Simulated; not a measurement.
The same calculation of CH3Al2I, SMILES [I][Al]1[CH2][AlH]1 as a Python script and as an input file (the Python package of the program (0.2.0)).

`opt.py`:
```python
"""Minimum-energy structure of CH3Al2I."""

import dft as az
from ase import Atoms
import numpy as np


def main() -> None:
    atoms = Atoms(["I", "Al", "C", "Al", "H", "H", "H"], positions=[
        [-2.4696, -2.7716, 1.0799],
        [-0.8524, -0.9122, 0.3035],
        [0.5166, 0.4608, 0.605],
        [0.4179, 0.5778, -1.3545],
        [0.201, 1.3497, 1.1508],
        [1.5235, 0.0677, 0.9575],
        [0.7243, 1.1599, -2.7879],
    ])
    mol = az.Crystal.molecule_from_ase(atoms)

    calc = mol.calculation()
    calc = calc.basis(gaussian="def2-SVP")
    calc = calc.functional("r2SCAN", dispersion="d3bj")
    symbols = [site.symbol for site in mol.cartesian_sites]
    start = np.array([site.position_ang for site in mol.cartesian_sites], dtype=float)
    summary = calc.relax(force_tolerance=0.005, max_steps=100).run(threads=1).report
    end = np.array(summary["positions_ang"])

    for key in ("converged", "free_energy_ev", "reference_energy_ev", "n_frozen", "n_occupied", "n_virtual"):
        print(f"{key:22s} {summary[key]}")

    print("bond        before    after (A)")
    for i, j in [(0, 1), (1, 2), (1, 3), (2, 3), (2, 4), (2, 5), (3, 6)]:
        d0, d1 = (np.linalg.norm(xyz[i] - xyz[j]) for xyz in (start, end))
        print(f"{symbols[i]}{i}-{symbols[j]}{j}".ljust(10), f"{d0:8.4f} {d1:8.4f}")
    for i, j, k in [(0, 1, 2), (0, 1, 3), (2, 1, 3), (1, 2, 3), (1, 2, 4), (1, 2, 5), (3, 2, 4), (3, 2, 5)]:
        u, v = end[i] - end[j], end[k] - end[j]
        print(f"angle {symbols[i]}{i}-{symbols[j]}{j}-{symbols[k]}{k}: {np.degrees(np.arccos(np.clip(u @ v / np.linalg.norm(u) / np.linalg.norm(v), -1, 1))):.2f} deg")
    with open("ch3al2i_opt.xyz", "w") as handle:
        handle.write(f"{len(symbols)}\nrelaxed CH3Al2I\n")
        handle.writelines(f"{s:2s} {x:11.6f} {y:11.6f} {z:11.6f}\n" for s, (x, y, z) in zip(symbols, end))


if __name__ == "__main__":
    main()
```

Output of `python opt.py`:
```text
DeckWarning: the engine holds no damping parameters fitted to this dispersion correction and functional, so the run takes those fitted to r2scan beside the three-body term, which d3bj leaves out (hamiltonian.dispersion, under Limitations)
converged              True
free_energy_ev         -22376.74206930251
reference_energy_ev    -22376.69529733187
n_frozen               0
n_occupied             [30, 30]
n_virtual              [61, 61]
bond        before    after (A)
I0-Al1       2.5837   2.4929
Al1-C2       1.9622   1.9744
Al1-Al3      2.5657   2.4441
C2-Al3       1.9655   1.9593
C2-H4        1.0898   1.1024
C2-H5        1.1369   1.1310
Al3-H6       1.5771   1.5930
angle I0-Al1-C2: 132.38 deg
angle I0-Al1-Al3: 174.78 deg
angle C2-Al1-Al3: 51.31 deg
angle Al1-C2-Al3: 76.83 deg
angle Al1-C2-H4: 140.13 deg
angle Al1-C2-H5: 84.73 deg
angle Al3-C2-H4: 134.03 deg
angle Al3-C2-H5: 100.49 deg
```
(Warnings from the package without file and line.)

`input.yaml`:
```yaml
crystal:
  periodic: [false, false, false]
  atoms:
    - { symbol: I, position_ang: [-2.4696, -2.7716, 1.0799] }
    - { symbol: Al, position_ang: [-0.8524, -0.9122, 0.3035] }
    - { symbol: C, position_ang: [0.5166, 0.4608, 0.605] }
    - { symbol: Al, position_ang: [0.4179, 0.5778, -1.3545] }
    - { symbol: H, position_ang: [0.201, 1.3497, 1.1508] }
    - { symbol: H, position_ang: [1.5235, 0.0677, 0.9575] }
    - { symbol: H, position_ang: [0.7243, 1.1599, -2.7879] }
basis:
  gaussian:
    orbitals: def2-SVP
hamiltonian:
  xc: r2scan
  dispersion: d3bj
relax:
  f_tol: 0.005
  max_steps: 100
```

Total energies depend on the basis set; only differences at equal settings carry meaning. The end point is the stationary point reached from this start; no frequency run checks that it is a minimum, and the basis set is modest. def2 sets replace the cores of elements past krypton by effective core potentials. Total less reference energy is the dispersion correction. A dispersion term here runs with damping parameters fitted for another variant or functional. Timing: 120 s on 1 thread of Arm Neoverse V1, on a shared host, peak memory 0.22 GiB.

(Lines on the test bed's own set-up are left out of the output.)
